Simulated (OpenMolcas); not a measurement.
**Ag²⁺ among point charges: CASSCF and CASPT2 levels and susceptibility**

How does a field of 5 point charges split the states of Ag²⁺, and what χT follows?

Method: state-averaged CASSCF and CASPT2, spin-orbit coupling by RASSI with atomic mean-field integrals. Code: OpenMolcas 26.06.

### Step 1. Starting point

| Quantity | Value |
| --- | --- |
| Species | Ag²⁺ (silver, Z = 47, 45 electrons) |
| Basis | ANO-RCC-VDZP [6s5p3d1f], 43 functions |
| Scalar Hamiltonian | DKH2, point nucleus |
| Inactive shells | 1s 2s 2p 3s 3p 3d 4s 4p |
| Active space | 9 electrons in 5 orbitals (4d) |
| Some configurations of this space | 4d9 |
| Orbitals | optimised for each spin and parity, averaged over all roots |

Outer shells as boxes (Hund's rule):

4d9
```
4d [↑↓][↑↓][↑↓][↑↓][↑ ]
```

The ion sits among 5 point charges of -1.5 e arranged as a square pyramid (C4v), 1.78 Å from the ion, with the axial distance 1.851 Å.

The work runs as a chain of OpenMolcas steps in one folder; each step below is one input file. Labels, J, g values, rates, χT and fits are worked out afterwards by a script from the matrices that RASSI stores.

### Step 2. One- and two-electron integrals

The input, a.inp:

```
&GATEWAY
Coord
1

Ag 0.0 0.0 0.0
Basis=ANO-RCC-VDZP
Group=NoSym
NoMove
AngMom=0.0 0.0 0.0
AMFI
XField
5 Angstrom 0
1.780000 0.000000 0.000000 -1.500000
0.000000 1.780000 0.000000 -1.500000
-1.780000 0.000000 0.000000 -1.500000
0.000000 -1.780000 0.000000 -1.500000
0.000000 0.000000 1.851200 -1.500000
&SEWARD
```

Command:

```sh
$ OMP_NUM_THREADS=1 MOLCAS_MEM=1689 MOLCAS_PROJECT=a pymolcas a.inp > a.log
```

Standard output:

```text
Basis set label: AG.ANO-RCC...6S5P3D1F.

      Electronic valence basis set:
      ------------------
      Associated Effective Charge  47.000000 au
      Associated Actual Charge     47.000000 au
      Nuclear Model: Point charge

      Shell  nPrim  nBasis  Cartesian Spherical Contaminant
         s      21       6        X
         p      18       5        X
         d      13       3                 X
         f       6       1                 X
                  Relativistic Douglas-Kroll-Hess integrals:
                    - DKH order of Hamiltonian: 2
                    - DKH order of Properties : 0
                  Atomic mean-field integrals
```

### Step 3. Reference wave functions, doublets, 5 roots

The input, a.inp:

```
&RASSCF
FileOrb=start.orb
Symmetry=1
Spin=2
nActEl=9 0 0
Inactive=18
Ras2=5
CIRoot=5 5 1
SDav=5
CIMx=300
Iter=120 100
PrWF=0.3
OrbListing=Nothing
MaxOrb=0
>>> COPY $Project.JobIph JOB001
```

Command:

```sh
$ OMP_NUM_THREADS=1 MOLCAS_MEM=1689 MOLCAS_PROJECT=a pymolcas a.inp > a.log
```

start.orb holds the contracted functions of the basis, ordered by shell, or the orbitals of the step before.

Standard output:

```text
Wave function specifications:
      -----------------------------

      Number of closed shell electrons          36
      Number of electrons in active shells       9
      Max number of holes in RAS1 space          0
      Max nr of electrons in RAS3 space          0
      Number of inactive orbitals               18
      Number of active orbitals                  5
      Number of secondary orbitals              20
      Spin quantum number                      0.5
      State symmetry                             1
Orbital specifications:
      -----------------------

      Symmetry species                           1
                                                 a
      Frozen orbitals                            0
      Inactive orbitals                         18
      Active orbitals                            5
      RAS1 orbitals                              0
      RAS2 orbitals                              5
      RAS3 orbitals                              0
      Secondary orbitals                        20
      Deleted orbitals                           0
      Number of basis functions                 43
      Number of CSFs                             5
      Number of root(s) required                 5
      Iter CI   SX   CI       RASSCF       Energy    max ROT     max BLB   max BLB  Level Ln srch  Step   QN
          iter iter root      energy       change     param      element    value   shift minimum  type update
 Nr of preliminary CI iterations:   1
      Total energies have been shifted. Add                -5000.00 au
        1   1    9    0  -315.28406352    0.00E+00   8.60E-02   23  36 1  3.72E-01*  0.17   0.00    SX    NO
        2   1   10    0  -315.38897062   -1.05E-01* -6.09E-02   18  31 1  1.16E-01*  0.29   0.00    SX    NO
        3   1    9    0  -315.41404775   -2.51E-02* -3.70E-02   23  36 1  7.36E-02*  0.20   0.00    SX    NO
        4   1    9    0  -315.42294628   -8.90E-03* -3.65E-02   21  24 1 -3.75E-02*  0.23   0.00    SX    NO
        5   1    9    0  -315.42681317   -3.87E-03*  4.28E-02   20  33 1  2.26E-02*  0.20   1.19    QN   YES
        6   1    9    0  -315.42957828   -2.77E-03*  3.64E-02   20  33 1  1.97E-02*  0.19   1.94    LS   YES
        7   1    9    0  -315.43043632   -8.58E-04* -1.44E-02   20  33 1  1.89E-02*  0.18   1.10    QN   YES
        8   1    8    0  -315.43105715   -6.21E-04* -2.14E-02   21  25 1 -8.91E-03*  0.19   1.62    QN   YES
        9   1    8    0  -315.43135183   -2.95E-04* -1.06E-02   21  25 1 -5.06E-03*  0.19   1.51    LS   YES
       10   1    8    0  -315.43138963   -3.78E-05* -4.23E-03   20  33 1 -5.66E-03*  0.18   1.02    QN   YES
       11   1    8    0  -315.43143515   -4.55E-05* -2.95E-03   22  35 1 -2.20E-03*  0.18   1.70    LS   YES
       12   1    7    0  -315.43144452   -9.37E-06* -4.48E-04   23  36 1  1.02E-03*  0.18   1.01    QN   YES
       13   1    6    0  -315.43144623   -1.71E-06* -2.29E-04   23  36 1  3.28E-04*  0.18   1.51    LS   YES
       14   1    6    0  -315.43144645   -2.22E-07* -2.21E-04   22  35 1  7.69E-05   0.18   1.00    QN   YES
       15   1    5    0  -315.43144647   -2.08E-08*  6.21E-06   23  36 1 -1.87E-05   0.18   1.04    QN   YES
       16   1    4    0  -315.43144647   -5.44E-10  -3.32E-06   23  36 1 -6.10E-06   0.18   1.28    QN   YES
      Convergence after 16 iterations
       17   1    4    0  -315.43144647   -2.91E-11  -3.32E-06   18  34 1  4.13E-07   0.18   1.28    QN   YES
      Natural orbitals and occupation numbers for root  1
      sym 1:   2.000000   1.000000   2.000000   2.000000   2.000000
      Natural orbitals and occupation numbers for root  2
      sym 1:   1.000000   2.000000   2.000000   2.000000   2.000000
      Natural orbitals and occupation numbers for root  3
      sym 1:   2.000000   1.000000   2.000000   2.000000   2.000000
::    RASSCF root number  1 Total energy:  -5315.49028406
::    RASSCF root number  2 Total energy:  -5315.44841013
::    RASSCF root number  3 Total energy:  -5315.40930434
::    RASSCF root number  4 Total energy:  -5315.40930434
::    RASSCF root number  5 Total energy:  -5315.39992948
```

### Step 4. RASSI: spin-orbit coupling between the states

The input, a.inp:

```
&RASSI
NrOfJobIphs=1 5
1 2 3 4 5
IphNames
JOB001
EJob
SpinOrbit
DIPRint=1.0
SOCoupling=1000.0
Subsets=2
Property=9
'ANGMOM' 1 'ANGMOM' 2 'ANGMOM' 3 'MLTPL  1' 1 'MLTPL  1' 2 'MLTPL  1' 3
'AMFI' 1 'AMFI' 2 'AMFI' 3
SOProperty=3
'ANGMOM' 1 'ANGMOM' 2 'ANGMOM' 3
```

Standard output:

```text
SPIN-FREE ENERGIES:
  (Shifted by EMIN (a.u.) =      -5315.4902840576)

 SF State       Relative EMIN(au)   Rel lowest level(eV)    D:o, cm**(-1)      L_eff

     1             0.0000000000        0.0000000000              0.0000         2.0
     2             0.0418739249        1.1394475438           9190.2642         2.0
     3             0.0809797191        2.2035704146          17772.9940         1.9
     4             0.0809797191        2.2035704146          17772.9940         1.9
     5             0.0903545808        2.4586733979          19830.5383         1.8
     Dipole printing threshold changed to   1.00000000E+00

++ Dipole transition strengths (spin-free states):
   -----------------------------------------------
     for osc. strength at least  1.00000000E+00

  ( Max oscillator strength is only    9.0847582771799310E-006 )
--
Eigenvalues of complex Hamiltonian:
   -----------------------------------
  (Shifted by EMIN (a.u.) =      -5315.4902840576)

 SO State       Relative EMIN(au)   Rel lowest level(eV)    D:o, cm**(-1)     J-value

     1            -0.0020964205        0.0000000000              0.0000         1.2
     2            -0.0020964205        0.0000000000              0.0000         1.2
     3             0.0422771349        1.2074659544           9738.8697         1.4
     4             0.0422771349        1.2074659544           9738.8697         1.4
     5             0.0781780519        2.1843796723          17618.2102         2.3
     6             0.0781780519        2.1843796723          17618.2102         2.3
     7             0.0785485573        2.1944616372          17699.5268         1.6
     8             0.0785485573        2.1944616372          17699.5268         1.6
     9             0.0972806203        2.7041870405          21810.7394         1.4
    10             0.0972806203        2.7041870405          21810.7394         1.4
Weights of the five most important spin-orbit-free states for each spin-orbit state.

 SO State  Total energy (au)           Spin-free states, spin, and weights
 -------------------------------------------------------------------------------------------------------
    1        -0.002096       1 0.5  0.9605    2 0.5  0.0356    4 0.5  0.0020    3 0.5  0.0020    5 0.5  0.0000
    2        -0.002096       1 0.5  0.9605    2 0.5  0.0356    4 0.5  0.0020    3 0.5  0.0020    5 0.5  0.0000
    3         0.042277       2 0.5  0.9319    1 0.5  0.0301    4 0.5  0.0190    3 0.5  0.0190    5 0.5  0.0000
    4         0.042277       2 0.5  0.9319    1 0.5  0.0301    4 0.5  0.0190    3 0.5  0.0190    5 0.5  0.0000
    5         0.078178       5 0.5  0.3626    4 0.5  0.3187    3 0.5  0.3187    1 0.5  0.0000    2 0.5  0.0000
    6         0.078178       5 0.5  0.3626    4 0.5  0.3187    3 0.5  0.3187    1 0.5  0.0000    2 0.5  0.0000
    7         0.078549       3 0.5  0.4790    4 0.5  0.4790    2 0.5  0.0325    1 0.5  0.0094    5 0.5  0.0000
    8         0.078549       3 0.5  0.4790    4 0.5  0.4790    2 0.5  0.0325    1 0.5  0.0094    5 0.5  0.0000
    9         0.097281       5 0.5  0.6374    3 0.5  0.1813    4 0.5  0.1813    1 0.5  0.0000    2 0.5  0.0000
   10         0.097281       5 0.5  0.6374    3 0.5  0.1813    4 0.5  0.1813    1 0.5  0.0000    2 0.5  0.0000
 -------------------------------------------------------------------------------------------------------
```

Time for these steps: 1.8 s (1 thread, shared host).

Spin-free states:

```csv
state,degeneracy,E (cm-1),free-ion L (%)
doublet,1,0,D (100)
doublet,1,9190,D (100)
doublet,2,17773,D (100)
doublet,1,19831,D (100)
```

With spin-orbit coupling:

| E (cm-1) | Degeneracy | 2S+1 | g |
| --- | --- | --- | --- |
| 0.0 | 2 | 2 | 2.06 2.06 3.46 |
| 9739 | 2 | 2 | 0.44 2.24 2.24 |
| 17618 | 2 | 2 | 0.72 2.91 2.91 |
| 17700 | 2 | 2 | 0.18 0.18 3.89 |
| 21811 | 2 | 2 | 0.91 0.91 1.28 |

Principal g values are given for doublets only; a zero marks a field direction without first-order Zeeman splitting.

Powder χT (cm³ K/mol): 0.64 at 2 K, 0.64 at 5 K, 0.64 at 10 K, 0.64 at 20 K, 0.64 at 50 K, 0.65 at 100 K, 0.65 at 150 K, 0.66 at 200 K, 0.66 at 250 K, 0.66 at 300 K.

### Step 5. CASPT2: IPEA 0.25, imaginary shift 0.1 (closed shells correlated: 4s 4p)

The input, a.inp:

```
>>> COPY JOB001 $Project.JobIph
&CASPT2
Multistate=5 1 2 3 4 5
NoMult
Frozen=14
IPEA=0.25
Imaginary=0.1
MaxIter=60
WThr=0.0 0.3 0.05
PrWF=0.5
NoMix
```

Standard output:

```text
Orbital specifications:
      -----------------------

      Symmetry species                           1
                                                 a
      Frozen orbitals                           14
      Inactive orbitals                          4
      Active orbitals                            5
      Secondary orbitals                        20
      Deleted orbitals                           0
      Number of basis functions                 43
Type of calculation                        SS-CASPT2
      Fock operator                              state-specific
      IPEA shift                                 0.25
      Real shift                                 0.00
      Imaginary shift                            0.10
      The input orbitals will be transformed to quasi-canonical
Reference energy:       -5315.4902840576
      E2 (Non-variational):      -0.3611300585
      Shift correction:          -0.0003108291
      E2 (Variational):          -0.3614408875
      Total energy:           -5315.8517249451
      Residual norm:              0.0000000588
      Reference weight:           0.92591
      Contributions to the CASPT2 correlation energy
      Active & Virtual Only:         -0.2076406496
      One Inactive Excited:          -0.1150240536
      Two Inactive Excited:          -0.0384653553
Reference energy:       -5315.4484101327
      E2 (Non-variational):      -0.3582246973
      Shift correction:          -0.0003290749
      E2 (Variational):          -0.3585537721
      Total energy:           -5315.8069639049
      Residual norm:              0.0000000527
      Reference weight:           0.92610
      Contributions to the CASPT2 correlation energy
      Active & Virtual Only:         -0.2056074911
      One Inactive Excited:          -0.1143077497
      Two Inactive Excited:          -0.0383094565
::    CASPT2 Root  1     Total energy:  -5315.85172495
::    CASPT2 Root  2     Total energy:  -5315.80696390
::    CASPT2 Root  3     Total energy:  -5315.76764635
::    CASPT2 Root  4     Total energy:  -5315.76764635
::    CASPT2 Root  5     Total energy:  -5315.74636707
```

Time for this run: 0.62 s (1 thread, shared host).

SS-CASPT2: lowest energy less the reference's lowest, -0.3614 hartree; reference weights 0.926 to 0.935.

States without spin-orbit coupling:

```csv
state,degeneracy,E (cm-1),free-ion L (%)
doublet,1,0,D (100)
doublet,1,9824,D (100)
doublet,2,18453,D (100)
doublet,1,23123,D (100)
```

With spin-orbit coupling:

```
E (cm-1)  Degeneracy  2S+1               g
       0           2     2  2.07 2.07 3.38
   10330           2     2  0.52 2.26 2.26
   18350           2     2  0.19 0.19 3.89
   18920           2     2  0.32 1.98 1.98
   24440           2     2  0.02 0.02 1.68
```

Powder χT (cm³ K/mol): 0.62 at 2 K, 0.62 at 5 K, 0.62 at 10 K, 0.63 at 20 K, 0.63 at 50 K, 0.63 at 100 K, 0.64 at 150 K, 0.64 at 200 K, 0.64 at 250 K, 0.65 at 300 K.

### Step 6. The methods side by side

A. CASSCF
B. SS-CASPT2, IPEA 0.25, imaginary shift 0.1 (closed shells correlated: 4s 4p)

```csv
method,ground state,first state of that spin (cm-1),first gap with spin-orbit (cm-1),χT at 300 K
A,doublet,doublet 9190,9738.9,0.66
B,doublet,doublet 9824,10332.4,0.65
```

### Step 7. What came out

| quantity | value |
| --- | --- |
| method | SS-CASPT2, IPEA 0.25, imaginary shift 0.1 (closed shells correlated: 4s 4p) |
| spin-free ground state | doublet, 1-fold in its orbital part |
| first state of the same spin within the active space | doublet at 9820 cm⁻¹ |
| lowest level | 2-fold, g = 2.07, 2.07, 3.38 |
| next level | 10332.4 cm⁻¹ |
| χT at 300 K | 0.65 cm³ K/mol |
| effective moment at 300 K | 2.28 μB |

Cost by method:

```csv
method,time of its own steps,time with the reference
A. CASSCF,1.8 s,1.8 s
"B. SS-CASPT2, IPEA 0.25, imaginary shift 0.1, +4s 4p",0.62 s,2.5 s
```

Times are of one thread on a shared host.

The spin-free ground state (doublet) comes to 100 % from free-ion D terms and keeps the highest spin of the shell. χT at 300 K is 0.65, against 0.38 cm³ K/mol for the spin alone, so orbital moment adds to it. The field of point charges can differ much from that of real complexes. This is an electrostatic model: the charges have no orbitals.

Of two timed runs behind this, the shorter took 0.62 s of wall time and the longer 1.8 s, on one thread (processor not recorded).
